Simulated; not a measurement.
# VCo3: the cost of one run

Method: DFT PBE, scalar-relativistic, plane waves, PAW.

**1. The starting structure**

It takes space group Pm-3m (No. 221, cubic). The conventional cell has a = 3.478 Å, b = 3.478 Å, c = 3.478 Å, α = 90.00°, β = 90.00°, γ = 90.00°. V (site symmetry m-3m) is surrounded by 12 Co at 2.46 Å. Co (site symmetry 4/mmm) has 4 V at 2.46 Å and 8 Co at 2.46 Å as nearest neighbours.

Coordinates:

```cif
data_structure
_symmetry_space_group_name_H-M 'P 1'
_symmetry_Int_Tables_number 1
_cell_length_a 3.4775
_cell_length_b 3.4775
_cell_length_c 3.4775
_cell_angle_alpha 90.000
_cell_angle_beta 90.000
_cell_angle_gamma 90.000
_cell_volume 42.05
loop_
_atom_site_label
_atom_site_type_symbol
_atom_site_fract_x
_atom_site_fract_y
_atom_site_fract_z
_atom_site_occupancy
V1 V 0.00000 0.00000 0.00000 1
Co1 Co 0.50000 0.50000 0.00000 1
Co2 Co 0.50000 0.00000 0.50000 1
Co3 Co 0.00000 0.50000 0.50000 1
```

The structure comes from the Materials Project (structure only).

**2. Reference: the cell as listed**

Contents of input.yaml:

```yaml
crystal:
  lattice:
    - [3.47753287, 0.0, 0.0]
    - [0.0, 3.47753287, 0.0]
    - [0.0, 0.0, 3.47753287]
  atoms:
    - { symbol: V, position: [0.0, 0.0, 0.0], spin: 2.0 }
    - { symbol: Co, position: [0.5, 0.5, 0.0], spin: 3.0 }
    - { symbol: Co, position: [0.5, 0.0, 0.5], spin: 3.0 }
    - { symbol: Co, position: [0.0, 0.5, 0.5], spin: 3.0 }
basis:
  ecutwfc: 420
kpoints:
  mp_grid: { grid: [12, 12, 12] }
hamiltonian:
  xc: pbe
scf:
  occupations: { method: gaussian, width: 0.1 }
output:
  forces: true
  stress: true
  eigenvalues: true
  populations: true
magnetization:
  spin_polarized: true
```

Run with:

```sh
> dft run input.yaml --threads 1 --pin off --max-ram 2560MiB --backend cpu --events-out ev --progress --plain --runs-dir out
```

**Question.** How long does this run take on 1 thread of Intel Xeon 6975P-C (Granite Rapids), shared host, and how much memory does it need?

About 18 s, with a peak of 0.61 GiB.
